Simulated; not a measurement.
Predict the output of the script below (Python API).

The script, `ch5bfn.py`:
```python
# -*- coding: utf-8 -*-
import logging
import sys
import warnings

import dft as az
from ase import Atoms
import numpy as np

logging.basicConfig(stream=sys.stdout, format="%(levelname)s:%(name)s:%(message)s")
log = logging.getLogger("dft_job")
log.setLevel(logging.INFO)

BASIS = "cc-pVDZ"
XC = "CAM-B3LYP"


def main():
    warnings.simplefilter("ignore", az.DeckWarning)

    atoms = Atoms(["B", "C", "N", "F", "H", "H", "H", "H", "H"], positions=[
        (-0.5861, 1.0187, -0.4832),
        (0.2272, -0.2657, -0.3373),
        (0.0124, -0.8304, 0.9805),
        (-0.1027, -1.1656, -1.2953),
        (-0.6072, 1.6565, -1.5299),
        (-1.3026, 1.4744, 0.3954),
        (1.3302, -0.0181, -0.4981),
        (0.5966, -1.7257, 1.0193),
        (0.5208, -0.1902, 1.7314),
    ])
    ch5bfn = az.Crystal.molecule_from_ase(atoms)

    symbols = [site.symbol for site in ch5bfn.cartesian_sites]
    start = np.array([site.position_ang for site in ch5bfn.cartesian_sites])
    axis = (start[3] - start[1]) / np.linalg.norm(start[3] - start[1])
    moving = [3]
    lengths, energies = [1.193, 1.247, 1.301, 1.355, 1.409, 1.464, 1.518, 1.599], []
    for length in lengths:
        xyz = start.copy()
        xyz[moving] += (length - np.linalg.norm(start[3] - start[1])) * axis
        point = az.Crystal.molecule()
        for symbol, place in zip(symbols, xyz):
            point = point.atom(symbol, place.tolist())
        model = (
            point.calculation()
            .basis(gaussian=BASIS)
            .functional(XC)
            .accuracy("medium")
        )
        report = model.run(threads=1, backend="cpu").report
        energies.append(report["free_energy_ev"])
        log.info(f"r = {length:6.3f} A  E = {energies[-1]:.5f} eV  <S^2> = {abs(report['mean_field']['state']['spin_squared']):.3f}")

    fit = np.polynomial.Polynomial.fit(lengths, np.array(energies) - min(energies), 4).convert()
    roots = [r.real for r in fit.deriv().roots() if abs(r.imag) < 1e-9 and fit.deriv(2)(r.real) > 0]
    r_e = min(roots, key=lambda r: abs(r - lengths[int(np.argmin(energies))]))
    log.info(f"minimum of the fit at {r_e:.4f} A, force constant {fit.deriv(2)(r_e):.2f} eV/A^2")


if __name__ == "__main__":
    main()
```

```console
$ python ch5bfn.py
INFO:dft_job:r =  1.193 A  E = -5996.66445 eV  <S^2> = 0.000
INFO:dft_job:r =  1.247 A  E = -5997.20147 eV  <S^2> = 0.000
INFO:dft_job:r =  1.301 A  E = -5997.50550 eV  <S^2> = 0.000
INFO:dft_job:r =  1.355 A  E = -5997.63768 eV  <S^2> = 0.000
INFO:dft_job:r =  1.409 A  E = -5997.64386 eV  <S^2> = 0.000
INFO:dft_job:r =  1.464 A  E = -5997.55619 eV  <S^2> = 0.000
INFO:dft_job:r =  1.518 A  E = -5997.40395 eV  <S^2> = 0.000
INFO:dft_job:r =  1.599 A  E = -5997.09358 eV  <S^2> = 0.000
INFO:dft_job:minimum of the fit at 1.3837 A, force constant 36.24 eV/A^2
```

Reading the output:
- These settings explore the input space; basis and method may be short of convergence.
- The rest of the molecule is held rigid at a force-field or estimated start geometry, and the basis set is modest; single-reference methods fail as a bond breaks.
- The orbitals are restricted, so S² is zero by construction.
- Hardware and time: 18 s on 1 thread of Arm Neoverse V1, with other jobs on the host, peak memory 0.23 GiB.

(A comment or docstring line of the script was reworded after the run, the code is as it ran; lines on the test bed's own set-up are left out of the output.)
